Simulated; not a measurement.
# TiWC2: what a guessed cell relaxes into, part 3 of 4

The task: take a trial cell of TiWC2 to zero force and stress.

DFT PBE, scalar-relativistic, plane waves, PAW. Earlier steps stand in the parts before.

## Step 4: Spin check on a coarse mesh

Contents of input.yaml:

```yaml
crystal:
  lattice:
    - [2.9674888632, 0.0, 0.0]
    - [-1.4837444316, 2.569920741, 0.0]
    - [0.0, 0.0, 5.581806125]
  atoms:
    - { symbol: Ti, position: [0.0, 0.0, 0.5], spin: 1.0 }
    - { symbol: W, position: [0.0, 0.0, 0.0] }
    - { symbol: C, position: [0.6666666667, 0.3333333333, 0.2441189113] }
    - { symbol: C, position: [0.6666666667, 0.3333333333, 0.7558810887] }
basis:
  ecutwfc: 420
kpoints:
  mp_grid: { grid: [6, 6, 4] }
hamiltonian:
  xc: pbe
scf:
  occupations: { method: gaussian, width: 0.1 }
  lower_state_search: "off"
output:
  forces: true
  stress: true
  eigenvalues: true
  populations: true
magnetization:
  spin_polarized: true
```

Command:

```console
> dft run input.yaml --threads 1 --pin off --max-ram 2560MiB --backend cpu --events-out ev --progress --plain --runs-dir out
```

Log, shortened:

```text
[...]
SCF converged after 16 iterations
Magnetization: 0.3605 μB (17.1803 up, 16.8197 down)
Absolute magnetization: 0.4010 μB (∫|ρ↑−ρ↓|, with the PAW one-centre terms)
Spin contamination: 0.0168 ħ² per cell (⟨S²⟩ above its minimum at these occupations)
[...]
       -0.000000      -0.194909       0.000000
        0.000000       0.000000      -0.028594
  P = ⅓ Tr σ = -0.1395 GPa (-1.395 kbar)
--- Band table (eV; the first three rows and the last of 42) ---
[... band rows left out ...]
[...]
--- Löwdin populations: 4 sites ---
  site symbol       q [e]    m [muB]
     0     Ti     11.1708     0.3102
     1      W     13.1718     0.0573
     2      C      4.7632    -0.0086
     3      C      4.7632    -0.0086
  spilling = 0.003854 (of n_electrons = 34.000000)
```

Run time: 4.2 s. Hardware: 1 thread of Intel Xeon 6975P-C (Granite Rapids), shared host; peak memory 0.4 GiB.

By site:

| atom | moment in the atom's sphere (μB) | Löwdin electrons |
| --- | --- | --- |
| Ti1 | 0.18 | 11.17 |
| W2 | 0.03 | 13.17 |
| C3 | -0.01 | 4.76 |
| C4 | -0.01 | 4.76 |

The same cell is solved with trial moments on Ti. The largest site moment that stays is 0.18 μB and the cell's total 0.36 μB. The workflow keeps spin only above 0.25 μB on a site, so the next run goes without spin, although a moment survived, so a magnetic state may lie a little lower.

## Step 5: Final relaxation

The end of the coarse run is made exact in the group found at a tolerance of 0.06 Å and reduced to its primitive cell.

Contents of input.yaml:

```yaml
crystal:
  lattice:
    - [2.9674888632, 0.0, 0.0]
    - [-1.4837444316, 2.569920741, 0.0]
    - [0.0, 0.0, 5.581806125]
  atoms:
    - { symbol: Ti, position: [0.0, 0.0, 0.5] }
    - { symbol: W, position: [0.0, 0.0, 0.0] }
    - { symbol: C, position: [0.6666666667, 0.3333333333, 0.2441189113] }
    - { symbol: C, position: [0.6666666667, 0.3333333333, 0.7558810887] }
basis:
  ecutwfc: 420
kpoints:
  mp_grid: { grid: [18, 18, 8] }
hamiltonian:
  xc: pbe
scf:
  occupations: { method: gaussian, width: 0.1 }
output:
  forces: true
  stress: true
  eigenvalues: true
  write_density: true
  write_potential: true
  elf: true
  volumetric_format: npy
relax:
  adjacent_minimum: "off"
  f_tol: 0.01
  max_steps: 80
  cell: { stress_tol: 0.05 }
```

Command:

```console
> dft run input.yaml --threads 1 --pin off --max-ram 2560MiB --backend cpu --events-out ev --progress --plain --runs-dir out
```

Log:

```text
Warning: RAYON_NUM_THREADS=1 ignored (pool sized by the plan → 1); use --threads N
[... 10 set-up lines as earlier in the session ...]
Crystal: 4 atoms, lattice volume = 42.568 Å³
Basis set: ecut = 420 eV, 835 PW (Γ), exchange–correlation on 40×40×80 points (8 copies of the dense FFT grid, shifted against one another)
Bands: 21, of which v1, the nominal top of the filled ones, is band 17 counted from 1 (16 counted from 0)
[... 1 set-up line as earlier in the session ...]
Space group: P-6m2 (ITA 187), of the structure as read, at distance tolerance 3.5e-5 Å
k-points: 185 of 2592 (time reversal used)
[... 10 set-up lines as earlier in the session ...]
SCF iter   1: F=—  HF=-13387.076819 eV  |F-HF|=—  |Δ(HF+E_count)|=         —  Δρ=2.76e-2  dr2=1.27e0  ethr=1.77e-3  ⟨swp⟩=5.1  Hψ=17753  notcnv=0
preconditioner: auto → Kerker (q_TF=auto, 2.628 Å⁻¹)  [metal: Δε(μ)=0.027 eV  Ē_g=7.036 eV  σ=0.100 eV  W_gap=0.15  n_scr=10 (ndim 8)  ℏωp=24.1 eV  f_vac=0.000  D(μ)=1.64/eV (n_scr^D=10)]
SCF iter   2: F=—  HF=-13386.991579 eV  |F-HF|=—  |Δ(HF+E_count)|=   8.52e-2  Δρ=1.43e-2  dr2=3.69e-1  ethr=1.77e-3  ⟨swp⟩=1.8  Hψ=5585  notcnv=0  defer=10
SCF iter   3: F=—  HF=-13386.958508 eV  |F-HF|=—  |Δ(HF+E_count)|=   3.31e-2  Δρ=3.64e-3  dr2=7.33e-3  ethr=1.09e-3  ⟨swp⟩=2.0  Hψ=4733  notcnv=0  defer=12
SCF iter   4: F=—  HF=-13386.957828 eV  |F-HF|=—  |Δ(HF+E_count)|=   6.80e-4  Δρ=1.56e-3  dr2=4.26e-3  ethr=2.16e-5  ⟨swp⟩=2.0  Hψ=5245  notcnv=0  defer=12
SCF iter   5: F=—  HF=-13386.957540 eV  |F-HF|=—  |Δ(HF+E_count)|=   2.88e-4  Δρ=3.94e-4  dr2=2.32e-4  ethr=1.25e-5  ⟨swp⟩=1.0  Hψ=3881  notcnv=0  defer=12
SCF iter   6: F=—  HF=-13386.957520 eV  |F-HF|=—  |Δ(HF+E_count)|=   2.05e-5  Δρ=7.67e-5  dr2=2.99e-6  ethr=6.84e-7  ⟨swp⟩=1.2  Hψ=4141  notcnv=0  defer=12
SCF iter   7: F=—  HF=-13386.957504 eV  |F-HF|=—  |Δ(HF+E_count)|=   1.59e-5  Δρ=2.99e-5  dr2=8.62e-7  ethr=8.81e-9  ⟨swp⟩=2.3  Hψ=6006  notcnv=0  defer=12
SCF iter   8: F=-13386.957504 eV  HF=-13386.957504 eV  |F-HF|=3.31e-8  |Δ(HF+E_count)|=   4.48e-8  Δρ=5.11e-6  dr2=3.80e-8  ethr=2.94e-10  ⟨swp⟩=7.5  Hψ=24084  notcnv=0
the search or the solves at the SCF's close seem to have found levels that the self-consistency loop had missed (the run counts 1). By its estimate they hold under 1e-12 electrons; where the run keeps them, the occupations were computed again with them
SCF 1 converged in 8 iterations: F = -13386.957504 eV  dr2 = 3.80e-8
relax step   1: F+E_penalty+E_count = -13386.95750362 eV  Δ(F+E_penalty+E_count) = +0.000e0 eV  max|allowed force component| = 2.374e-2 eV/Å  Δτ_max = 0.0000 Å  P = -0.501 GPa  Ω = 42.568 Å³  (8 SCF iters, dr2 threshold 1.00e-7 eV, accepted)
Crystal: 4 atoms, lattice volume = 42.470 Å³
[... 2 set-up lines as earlier in the session ...]
iter 1 solved again at ethr=2.49e-6 eV; its pass at ethr=3.10e-3 eV (dr2=8.46e-4 eV) is discarded
SCF iter   1: F=—  HF=-13386.957901 eV  |F-HF|=—  |Δ(HF+E_count)|=         —  Δρ=6.92e-4  dr2=8.21e-4  ethr=2.49e-6  ⟨swp⟩=1.0  Hψ=19090  notcnv=0
preconditioner: auto → Kerker (q_TF=auto, 2.629 Å⁻¹)  [metal: Δε(μ)=0.006 eV  Ē_g=6.874 eV  σ=0.100 eV  W_gap=0.03  n_scr=10 (ndim 8)  ℏωp=24.2 eV  f_vac=0.000  D(μ)=2.70/eV (n_scr^D=36)]
SCF iter   2: F=—  HF=-13386.957843 eV  |F-HF|=—  |Δ(HF+E_count)|=   5.86e-5  Δρ=3.23e-4  dr2=1.98e-4  ethr=2.41e-6  ⟨swp⟩=1.0  Hψ=3885  notcnv=0
SCF iter   3: F=—  HF=-13386.957807 eV  |F-HF|=—  |Δ(HF+E_count)|=   3.59e-5  Δρ=5.86e-5  dr2=2.89e-6  ethr=5.81e-7  ⟨swp⟩=1.1  Hψ=3912  notcnv=0
iter 4 did not close the SCF: its close was put off for the readings that it lacked (scf_convergence_deferred on its scf_iter line)
SCF iter   4: F=-13386.957806 eV  HF=-13386.957806 eV  |F-HF|=2.88e-8  |Δ(HF+E_count)|=   4.02e-7  Δρ=1.81e-5  dr2=1.35e-7  ethr=8.50e-9  ⟨swp⟩=2.2  Hψ=5019  notcnv=0
iter 5 did not close the SCF: its close was put off for the readings that it lacked (scf_convergence_deferred on its scf_iter line)
SCF iter   5: F=-13386.957806 eV  HF=-13386.957806 eV  |F-HF|=6.44e-10  |Δ(HF+E_count)|=   5.85e-9  Δρ=3.60e-6  dr2=6.04e-9  ethr=3.97e-10  ⟨swp⟩=2.5  Hψ=5490  notcnv=0
SCF iter   6: F=-13386.957806 eV  HF=-13386.957806 eV  |F-HF|=1.98e-10  |Δ(HF+E_count)|=  1.24e-10  Δρ=1.12e-6  dr2=5.85e-10  ethr=1.78e-11  ⟨swp⟩=5.0  Hψ=22223  notcnv=0
SCF 2 converged in 6 iterations: F = -13386.957806 eV  dr2 = 5.85e-10
relax step   2: F+E_penalty+E_count = -13386.95780646 eV  Δ(F+E_penalty+E_count) = -3.028e-4 eV  max|allowed force component| = 9.522e-3 eV/Å  Δτ_max = 0.0011 Å  P = +0.104 GPa  Ω = 42.470 Å³  energy of the carried Pulay correction = +1.686e-4 eV  (6 SCF iters, dr2 threshold 4.00e-7 eV, accepted)
Crystal: 4 atoms, lattice volume = 42.481 Å³
iter 1 solved again at ethr=5.50e-8 eV; its pass at ethr=3.10e-3 eV (dr2=1.87e-5 eV) is discarded
SCF iter   1: F=—  HF=-13386.957829 eV  |F-HF|=—  |Δ(HF+E_count)|=         —  Δρ=1.72e-4  dr2=1.97e-5  ethr=5.50e-8  ⟨swp⟩=2.0  Hψ=22097  notcnv=0
preconditioner: auto → Kerker (q_TF=auto, 2.629 Å⁻¹)  [metal: Δε(μ)=0.005 eV  Ē_g=6.877 eV  σ=0.100 eV  W_gap=0.03  n_scr=10 (ndim 8)  ℏωp=24.2 eV  f_vac=0.000  D(μ)=2.66/eV (n_scr^D=34)]
SCF iter   2: F=—  HF=-13386.957812 eV  |F-HF|=—  |Δ(HF+E_count)|=   1.78e-5  Δρ=8.59e-5  dr2=5.38e-6  ethr=5.50e-8  ⟨swp⟩=1.0  Hψ=3891  notcnv=0
SCF iter   3: F=—  HF=-13386.957810 eV  |F-HF|=—  |Δ(HF+E_count)|=   1.25e-6  Δρ=1.97e-5  dr2=2.68e-7  ethr=1.58e-8  ⟨swp⟩=1.8  Hψ=4594  notcnv=0
iter 4 did not close the SCF: its close was put off for the readings that it lacked (scf_convergence_deferred on its scf_iter line)
SCF iter   4: F=-13386.957810 eV  HF=-13386.957810 eV  |F-HF|=3.29e-9  |Δ(HF+E_count)|=   7.52e-8  Δρ=5.58e-6  dr2=1.29e-8  ethr=7.90e-10  ⟨swp⟩=2.2  Hψ=5065  notcnv=0
iter 5 did not close the SCF: its close was put off for the readings that it lacked (scf_convergence_deferred on its scf_iter line)
SCF iter   5: F=-13386.957810 eV  HF=-13386.957810 eV  |F-HF|=1.11e-10  |Δ(HF+E_count)|=   2.04e-9  Δρ=1.41e-6  dr2=5.47e-10  ethr=3.79e-11  ⟨swp⟩=2.3  Hψ=5817  notcnv=0
SCF iter   6: F=-13386.957810 eV  HF=-13386.957810 eV  |F-HF|=1.46e-11  |Δ(HF+E_count)|=  7.82e-11  Δρ=2.26e-7  dr2=3.55e-11  ethr=1.61e-12  ⟨swp⟩=4.9  Hψ=19322  notcnv=0
SCF 3 converged in 6 iterations: F = -13386.957810 eV  dr2 = 3.55e-11
relax step   3: F+E_penalty+E_count = -13386.95781035 eV  Δ(F+E_penalty+E_count) = -3.895e-6 eV  max|allowed force component| = 2.496e-3 eV/Å  Δτ_max = 0.0003 Å  P = +0.059 GPa  Ω = 42.481 Å³  energy of the carried Pulay correction = +1.503e-4 eV  (6 SCF iters, dr2 threshold 1.16e-7 eV, accepted)
Crystal: 4 atoms, lattice volume = 42.486 Å³
iter 1 solved again at ethr=1.10e-8 eV; its pass at ethr=3.10e-3 eV (dr2=3.74e-6 eV) is discarded
SCF iter   1: F=—  HF=-13386.957824 eV  |F-HF|=—  |Δ(HF+E_count)|=         —  Δρ=8.17e-5  dr2=3.89e-6  ethr=1.10e-8  ⟨swp⟩=2.0  Hψ=22091  notcnv=0
preconditioner: auto → Kerker (q_TF=auto, 2.629 Å⁻¹)  [metal: Δε(μ)=0.005 eV  Ē_g=6.874 eV  σ=0.100 eV  W_gap=0.03  n_scr=10 (ndim 8)  ℏωp=24.2 eV  f_vac=0.000  D(μ)=2.66/eV (n_scr^D=34)]
SCF iter   2: F=—  HF=-13386.957808 eV  |F-HF|=—  |Δ(HF+E_count)|=   1.58e-5  Δρ=3.40e-5  dr2=6.91e-7  ethr=1.10e-8  ⟨swp⟩=2.2  Hψ=4917  notcnv=0
iter 3 did not close the SCF: its close was put off for the readings that it lacked (scf_convergence_deferred on its scf_iter line)
SCF iter   3: F=-13386.957808 eV  HF=-13386.957808 eV  |F-HF|=2.20e-8  |Δ(HF+E_count)|=   1.93e-7  Δρ=8.34e-6  dr2=4.25e-8  ethr=2.03e-9  ⟨swp⟩=2.1  Hψ=4857  notcnv=0
iter 4 did not close the SCF: its close was put off for the readings that it lacked (scf_convergence_deferred on its scf_iter line)
SCF iter   4: F=-13386.957808 eV  HF=-13386.957808 eV  |F-HF|=5.44e-10  |Δ(HF+E_count)|=   1.31e-8  Δρ=1.79e-6  dr2=1.37e-9  ethr=1.25e-10  ⟨swp⟩=2.1  Hψ=5057  notcnv=0
iter 5 did not close the SCF: its close was put off for the readings that it lacked (scf_convergence_deferred on its scf_iter line)
SCF iter   5: F=-13386.957808 eV  HF=-13386.957808 eV  |F-HF|=2.00e-11  |Δ(HF+E_count)|=  8.37e-11  Δρ=3.77e-7  dr2=6.86e-11  ethr=4.04e-12  ⟨swp⟩=2.0  Hψ=5382  notcnv=0
SCF iter   6: F=-13386.957808 eV  HF=-13386.957808 eV  |F-HF|=1.82e-12  |Δ(HF+E_count)|=  1.09e-11  Δρ=8.43e-8  dr2=2.97e-12  ethr=1.00e-12  ⟨swp⟩=5.0  Hψ=17421  notcnv=0
SCF 4 converged in 6 iterations: F = -13386.957808 eV  dr2 = 2.97e-12
relax step   4: F+E_penalty+E_count = -13386.95780769 eV  Δ(F+E_penalty+E_count) = +2.661e-6 eV  max|allowed force component| = 2.586e-3 eV/Å  Δτ_max = 0.0000 Å  P = +0.012 GPa  Ω = 42.486 Å³  energy of the carried Pulay correction = +1.415e-4 eV  (6 SCF iters, accepted)
[... 1 set-up line as earlier in the session ...]
iter 1 solved again at ethr=3.48e-8 eV; its pass at ethr=3.10e-3 eV (dr2=1.18e-5 eV) is discarded
SCF iter   1: F=—  HF=-13386.957693 eV  |F-HF|=—  |Δ(HF+E_count)|=         —  Δρ=8.28e-6  dr2=5.27e-9  ethr=3.48e-8  ⟨swp⟩=3.4  Hψ=27302  notcnv=0
preconditioner: auto → Kerker (q_TF=auto, 2.629 Å⁻¹)  [metal: Δε(μ)=0.004 eV  Ē_g=6.875 eV  σ=0.100 eV  W_gap=0.02  n_scr=10 (ndim 8)  ℏωp=24.2 eV  f_vac=0.000  D(μ)=2.66/eV (n_scr^D=34)]
SCF iter   2: F=—  HF=-13386.957676 eV  |F-HF|=—  |Δ(HF+E_count)|=   1.61e-5  Δρ=4.37e-6  dr2=1.21e-9  ethr=1.55e-11  ⟨swp⟩=2.9  Hψ=8181  notcnv=0
SCF iter   3: F=—  HF=-13386.957676 eV  |F-HF|=—  |Δ(HF+E_count)|=   2.12e-9  Δρ=5.39e-7  dr2=4.60e-11  ethr=3.55e-12  ⟨swp⟩=2.0  Hψ=5491  notcnv=0
iter 4 did not close the SCF: its close was put off for the readings that it lacked (scf_convergence_deferred on its scf_iter line)
SCF iter   4: F=-13386.957676 eV  HF=-13386.957676 eV  |F-HF|=1.09e-11  |Δ(HF+E_count)|=  1.82e-11  Δρ=1.44e-7  dr2=1.88e-12  ethr=1.00e-12  ⟨swp⟩=1.0  Hψ=3885  notcnv=0
iter 5 did not close the SCF: its close was put off for the readings that it lacked (scf_convergence_deferred on its scf_iter line)
SCF iter   5: F=-13386.957676 eV  HF=-13386.957676 eV  |F-HF|=0.00e0  |Δ(HF+E_count)|=  1.09e-11  Δρ=6.00e-8  dr2=3.66e-13  ethr=1.00e-12  ⟨swp⟩=1.0  Hψ=3885  notcnv=0
iter 6 did not close the SCF: its close was put off for the readings that it lacked (scf_convergence_deferred on its scf_iter line)
SCF iter   6: F=-13386.957676 eV  HF=-13386.957676 eV  |F-HF|=3.64e-12  |Δ(HF+E_count)|=  3.64e-12  Δρ=1.30e-8  dr2=1.79e-14  ethr=1.00e-12  ⟨swp⟩=1.0  Hψ=3885  notcnv=0
iter 7 did not close the SCF: its close was put off for the readings that it lacked (scf_convergence_deferred on its scf_iter line)
SCF iter   7: F=-13386.957676 eV  HF=-13386.957676 eV  |F-HF|=0.00e0  |Δ(HF+E_count)|=  3.64e-12  Δρ=2.78e-9  dr2=2.69e-15  ethr=1.00e-12  ⟨swp⟩=1.0  Hψ=3885  notcnv=0
SCF iter   8: F=-13386.957676 eV  HF=-13386.957676 eV  |F-HF|=3.64e-12  |Δ(HF+E_count)|=  3.64e-12  Δρ=3.82e-10  dr2=4.49e-17  ethr=1.00e-12  ⟨swp⟩=2.7  Hψ=10264  notcnv=0
SCF 5 converged in 8 iterations: F = -13386.957676 eV  dr2 = 4.49e-17
relax step   5: F+E_penalty+E_count = -13386.95767645 eV  Δ(F+E_penalty+E_count) = +1.312e-4 eV  max|allowed force component| = 2.608e-3 eV/Å  Δτ_max = 0.0000 Å  P = +0.008 GPa  Ω = 42.486 Å³  stress off target by 8.01e-3 GPa  SCF on the basis re-selected at this cell (its energy is not comparable with the rows above)  (8 SCF iters)
basis re-selected at this cell: Δ(F+E_penalty+E_count) = +1.312e-4 eV, ΔP = -0.004 GPa vs the last step (what re-selecting the basis moved, of the pressure what is left beyond the Pulay correction that the steps carried, after the strain that the cell walked since its last selection, with what the two solves' SCF thresholds leave and, on support functions, any second-order correction that the steps lacked; it is no measure of the basis error at this ecutwfc). This SCF's stress stands 8.01e-3 GPa from its target on what of the cell is left free (relax.cell.stress_tol is 5.00e-2 GPa) and its largest allowed force component is 2.61e-3 eV/Å (relax.f_tol is 1.00e-2 eV/Å): within both
SCF converged after 8 iterations
Free energy (F): -13386.957676 eV
Harris-Foulkes:  -13386.957676 eV  (|F-HF|=3.64e-12)
Internal energy: -13386.944367 eV  (E = F + TS)
E sigma→0 (E₀):  -13386.951021 eV
Entropy (-TS):   -0.013310 eV (-3.327 meV/atom)
Fermi energy:    16.870033 eV
--- Per-component energies (eV) ---
  E_band       = -192.161955
  E_kinetic    = 902.721596
  E_local      = -1529.622855  (includes V_loc(G=0)·N_el)
  E_nonlocal   = 58.885878
  E_hartree    = 582.926228
  E_xc         = -462.828639
  E_vxc        = -483.030253  (∫ρ·V_xc dr)
  E_paw        = -9806.840253  (= ΣΔE_a)
  E_vpaw       = -306.968840  (= ΣTr[D̂ρ^β])
  E_aug_tail   = 0.000064  (compensation charges beyond the density's cutoff)
  E_ewald      = -3132.186385
  E_smearing   = -0.013310  (= −TS)
  E_closure    = 0.000000  (closes the sum)
  Σ components = -13386.957676   (vs F -13386.957676, Δ=0.00e0)
--- Forces (eV/Å), atoms counted from 1 ---
  atom   1  Ti     0.00000000    -0.00000000     0.00000000
  atom   2  W      0.00000000    -0.00000000     0.00000000
  atom   3  C      0.00000000    -0.00000000     0.00260807
  atom   4  C      0.00000000    -0.00000000    -0.00260807
  max |Σ_I F_I| component: 4.67e-16 eV/Å
--- Stress (GPa, compression-positive) ---
        0.007971      -0.000000      -0.000000
       -0.000000       0.007971       0.000000
       -0.000000       0.000000       0.008008
  P = ⅓ Tr σ = 0.0080 GPa (0.080 kbar)
--- Band table (eV; the first three rows and the last of 185) ---
  k-point 0: bands = ["-56.6660", "-39.7288", "-20.9982", "-20.6646", "-20.6646", "-15.8586", "-15.8586", "-15.8502", "3.6858", "7.3212", "9.8491", "14.3047", "14.3047", "14.5967", "15.7267", "15.7267", "17.4829", "17.4829", "18.0507", "20.1320", "20.1320"]
  k-point 1: bands = ["-56.6659", "-39.7289", "-20.9955", "-20.6646", "-20.6646", "-15.8587", "-15.8587", "-15.8555", "3.7591", "7.0513", "10.1669", "14.3322", "14.3322", "14.5304", "15.7162", "15.7162", "17.4991", "17.4991", "18.0493", "19.9231", "19.9231"]
  k-point 2: bands = ["-56.6659", "-39.7290", "-20.9889", "-20.6645", "-20.6645", "-15.8683", "-15.8588", "-15.8588", "3.9657", "6.4948", "10.8593", "14.2963", "14.4051", "14.4051", "15.6731", "15.6731", "17.5916", "17.5916", "18.1323", "19.4268", "19.4268"]
  k-point 184: bands = ["-56.6153", "-39.6508", "-21.1552", "-21.1042", "-20.8464", "-16.2030", "-16.1680", "-15.7781", "7.1053", "7.2619", "11.5187", "12.5249", "13.1414", "13.5273", "13.6221", "14.3796", "16.7598", "17.4221", "19.8772", "20.0498", "21.2543"]
--- Relaxed structure (4 steps of the walk, 4 accepted, 1 SCFs on fresh bases) ---
  F+E_penalty+E_count = -13386.95767645 eV   max|allowed force component| = 2.608e-3 eV/Å   (the final SCF, on the basis selected at the relaxed cell)
  cell:  # Å, volume = 42.4859 Å³
    - [2.965330603315528, 0.0, 0.0]
    - [-1.482665301657764, 2.568051633090683, 0.0]
    - [0.0, 0.0, 5.579144684111777]
  atoms:
    - { symbol: Ti, position: [-2.7755575615628907e-17, 6.014032867705435e-33, 0.5] }
    - { symbol: W, position: [-2.7755575615628907e-17, 6.688503843522867e-33, 0.0] }
    - { symbol: C, position: [0.6666666666666666, 0.3333333333333334, 0.24436392920194694] }
    - { symbol: C, position: [0.6666666666666666, 0.3333333333333334, 0.7556360707980533] }
```

It took 51 s on 1 thread of Intel Xeon 6975P-C (Granite Rapids), shared host; peak memory 0.56 GiB.

Step by step:

| step | E - E(step 1) (eV/cell) | largest force component (eV/Å) | pressure (GPa) | volume (Å³) |
| --- | --- | --- | --- | --- |
| 1 | 0.0000 | 0.0237 | -0.50 | 42.57 |
| 2 | -0.0003 | 0.0095 | 0.10 | 42.47 |
| 3 | -0.0003 | 0.0025 | 0.06 | 42.48 |
| 4 | -0.0003 | 0.0026 | 0.01 | 42.49 |
| 5 | -0.0002 | 0.0026 | 0.01 | 42.49 |

Step 1 is the start. Step 5 repeats the geometry before it on a plane-wave basis chosen anew for that cell, so its energy need not be comparable with the rows above.

|  | before | after | change |
| --- | --- | --- | --- |
| a (Å) | 2.967 | 2.965 | -0.1 % |
| b (Å) | 2.967 | 2.965 | -0.1 % |
| c (Å) | 5.582 | 5.579 | 0.0 % |
| volume (Å³/atom) | 10.64 | 10.62 | -0.2 % |
| shortest distance (Å) | 2.189 | 2.189 | 0.0 % |
| space group (0.01 Å) | P-6m2 | P-6m2 | same |

The run keeps the 12 symmetry operations of the start, so it could not have lowered the symmetry.

Density in a lattice plane of the grid's cell (edges 2.97 and 5.58 Å, at 0.000 of the third edge), which holds Ti and W.

Ten even steps from ' ' (0.17 e/Å³) to '@' (10.16 e/Å³):
```
====--..          ..--==
==--::              ::--
....                  ..
                        
                        
                        
                        
==--..              ..--
%%##--..          ..--##
@@%%++..          ..++%%
%%##--..          ..--##
==--..              ..--
                        
                        
                        
                        
....                  ..
==--::              ::--
====--..          ..--==
--====::          ::====
```
Columns run along the first of these edges and rows up along the second, over one cell in 12 and 20 even steps from the bottom left corner. Atoms in the plane (fractional): Ti at (1.00, 0.50), W at (1.00, 0.00).

ELF in the same plane.

Ten even steps from '0' (0.00) to '9' (0.71):
```
479733433797
997435653479
653357875335
333589998533
345799999754
223589998532
432258885223
886224642268
368512321586
028611211682
368512321586
886224642268
432258885223
223589998532
345799999754
333589998533
653357875335
997435653479
479733433797
039833433893
```
Columns run along the first of these edges and rows up along the second, over one cell in 12 and 20 even steps from the bottom left corner. Atoms in the plane (fractional): Ti at (1.00, 0.50), W at (1.00, 0.00).

Both are smooth fields of the valence electrons: close to the nuclei they are not physical.

Maxima of ELF outside the ion cores: 0.82 on the C–W line, 0.7 Å from C; 0.81 on the C–Ti line, 0.7 Å from C; 0.56 between the atoms, 1.7 Å from W.

## Step 6: Changing settings: xc revpbe, occupations.method cold, n_extra_bands 2, ecutwfc left out

Contents of input.yaml:

```yaml
crystal:
  lattice:
    - [2.9653306033, 0.0, 0.0]
    - [-1.4826653017, 2.5680516331, 0.0]
    - [0.0, 0.0, 5.5791446841]
  atoms:
    - { symbol: Ti, position: [0.0, 0.0, 0.5] }
    - { symbol: W, position: [0.0, 0.0, 0.0] }
    - { symbol: C, position: [0.6666666667, 0.3333333333, 0.2443639292] }
    - { symbol: C, position: [0.6666666667, 0.3333333333, 0.7556360708] }
kpoints:
  mp_grid: { grid: [18, 18, 8] }
hamiltonian:
  xc: revpbe
scf:
  occupations: { method: cold, width: 0.1 }
  n_extra_bands: 2
output:
  forces: true
  eigenvalues: true
  stress: true
```

Command:

```console
> dft run input.yaml --threads 1 --pin off --max-ram 2560MiB --backend cpu --events-out ev --progress --plain --runs-dir out
```

Log, shortened:

```text
Warning: RAYON_NUM_THREADS=1 ignored (pool sized by the plan → 1); use --threads N
scf.n_extra_bands = 2 over 17 filled bands (N_el = 34.0): the run solves 19 bands
[...]
[... 4 set-up lines as earlier in the session ...]
[...]
--- Stress (GPa, compression-positive) ---
        3.070355       0.000000       0.000000
        0.000000       3.070355       0.000000
        0.000000       0.000000       3.185385
  P = ⅓ Tr σ = 3.1087 GPa (31.087 kbar)
--- Band table (eV; the first three rows and the last of 185) ---
  k-point 0: bands = ["-56.5998", "-39.7636", "-20.9308", "-20.5955", "-20.5955", "-15.8469", "-15.8469", "-15.8299", "3.7279", "7.3461", "9.9245", "14.3887", "14.3887", "14.6809", "15.8074", "15.8074", "17.5641", "17.5641", "18.1356"]
[...]
```

Run time: 10 s. Hardware: 1 thread of Intel Xeon 6975P-C (Granite Rapids), shared host; peak memory 0.49 GiB.

| run | ending | energy change | pressure (GPa) | gap (eV) | force (eV/Å) | cycles | time |
| --- | --- | --- | --- | --- | --- | --- | --- |
| step 5 | converged | - | 0.0 | 0.00 | 0.00 | - | 51 s |
| variant | converged | not comparable | 3.1 | 0.00 | 0.03 | 8 | 10 s |

After a change of functional the difference of the totals has no physical meaning; the pressure goes from 0.0 to 3.1 GPa and the largest force goes from 0.00 to 0.03 eV/Å. The smearing changed too.

(Part 3 of 4 ends here.)
